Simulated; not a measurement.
# AsH3O: ladder of basis sets

The task is a ladder of basis sets, for AsH3O. SMILES: O[AsH2].

Program: an electronic-structure code through its Python package. The levels of theory stand in the script. These are calculated values, not measurements.

## (1) The system

Bond lengths: O1–As2 1.879 Å, O1–H3 0.902 Å, As2–H4 1.490 Å, As2–H5 1.554 Å. Angles: O1–As2–H4 93.9°, O1–As2–H5 93.0°, H4–As2–H5 91.4°, As2–O1–H3 103.9°.

No structure file is read: the coordinates are typed or built in the script.

## (2) The code

ash3o_basis.py

```python
"""How the energy of AsH3O converges with the basis."""

from dataclasses import dataclass
import logging
import sys

import dft as az

logging.basicConfig(stream=sys.stdout, format="%(levelname)s %(message)s")
logger = logging.getLogger("dft_job")
logger.setLevel(logging.INFO)


@dataclass(frozen=True)
class RunConfig:
    functional: str = "pbe0"


opts = RunConfig()

geometry_ang = [
    ("O", (0.1882, -0.9394, 0.6977)),
    ("As", (-0.0701, 0.1181, -0.8338)),
    ("H", (1.0824, -1.0519, 0.7343)),
    ("H", (-1.5069, 0.3772, -0.5354)),
    ("H", (0.3564, 1.4222, -0.1043)),
]
molecule = az.Crystal.molecule()
for symbol, xyz in geometry_ang:
    molecule = molecule.atom(symbol, xyz)

calculation = molecule.calculation()
calculation = calculation.functional(opts.functional).accuracy("medium")
calculation = calculation.scf(lower_state_search="light")

energies = {}
for basis in ["def2-SVP", "def2-SVPD", "def2-TZVP", "def2-TZVPP"]:
    data = calculation.basis(gaussian=basis).run().report
    size = data["n_frozen"] + data["n_occupied"][0] + data["n_virtual"][0]
    energies[basis] = (data["reference_energy_ev"] / 27.211386246, data["free_energy_ev"] / 27.211386246)
    logger.info(f"{basis:14s} {size:4d} orbitals  reference {energies[basis][0]:14.6f} Ha  total {energies[basis][1]:14.6f} Ha")

last = energies["def2-TZVPP"][1]
for basis, (_, total) in energies.items():
    logger.info(f"{basis:14s} lies {27.211386 * (total - last):9.4f} eV above def2-TZVPP")
```

## (3) What the engine is handed

The package turns the script's settings into the engine's input (first run):

```yaml
crystal:
  periodic: [false, false, false]
  atoms:
    - { symbol: O, position_ang: [0.1882, -0.9394, 0.6977] }
    - { symbol: As, position_ang: [-0.0701, 0.1181, -0.8338] }
    - { symbol: H, position_ang: [1.0824, -1.0519, 0.7343] }
    - { symbol: H, position_ang: [-1.5069, 0.3772, -0.5354] }
    - { symbol: H, position_ang: [0.3564, 1.4222, -0.1043] }
accuracy: medium
basis:
  gaussian:
    orbitals: def2-SVP
hamiltonian:
  xc: pbe0
scf:
  lower_state_search: light
```

## (4) Launch

Launch:

```sh
$ python ash3o_basis.py
```

What it wrote:

```text
INFO def2-SVP         61 orbitals  reference   -2312.186207 Ha  total   -2312.186207 Ha
INFO def2-SVPD        85 orbitals  reference   -2312.202278 Ha  total   -2312.202278 Ha
INFO def2-TZVP        97 orbitals  reference   -2312.563389 Ha  total   -2312.563389 Ha
INFO def2-TZVPP      121 orbitals  reference   -2312.565830 Ha  total   -2312.565830 Ha
INFO def2-SVP       lies   10.3301 eV above def2-TZVPP
INFO def2-SVPD      lies    9.8927 eV above def2-TZVPP
INFO def2-TZVP      lies    0.0664 eV above def2-TZVPP
INFO def2-TZVPP     lies    0.0000 eV above def2-TZVPP
```

It took 6.5 s on 1 thread of Arm Neoverse V1, shared host; peak memory 0.25 GiB.

## (5) Inputs of later runs

The engine's inputs for the other runs:

Run 2, against run 1:

```diff
@@ -12 +12 @@
-    orbitals: def2-SVP
+    orbitals: def2-SVPD
```

Run 3, against run 1:

```diff
@@ -12 +12 @@
-    orbitals: def2-SVP
+    orbitals: def2-TZVP
```

Run 4, against run 1:

```diff
@@ -12 +12 @@
-    orbitals: def2-SVP
+    orbitals: def2-TZVPP
```

Lines on the test bed's own set-up are left out of the output.

## (6) Run by run

From the records of these 4 runs:

```
run       basis  energy (eV)  SCF cycles  CPU time (s)
  1    def2-SVP  -62917.7919          17           1.2
  2   def2-SVPD  -62918.2293          16           1.4
  3   def2-TZVP  -62928.0556          15           1.4
  4  def2-TZVPP  -62928.1220          15           1.9
```

## (7) Summary of results

```
                           quantity                      value
                      runs compared                          4
change of the total from set to set  -0.437, -9.826, -0.066 eV
```

In words: Against def2-SVP: def2-SVPD -16.1 mHa, def2-TZVP -377.2 mHa and def2-TZVPP -379.6 mHa. The last step alone is -2.44 mHa (these two sets differ little on atoms other than hydrogen). From the first set to the last the time grows from 1.2 to 1.9 s. The geometry is a force-field or estimated start, not a minimum of this method, and the last set is no limit. Much of the fall in a total is atomic energy, which cancels in bond and reaction energies.
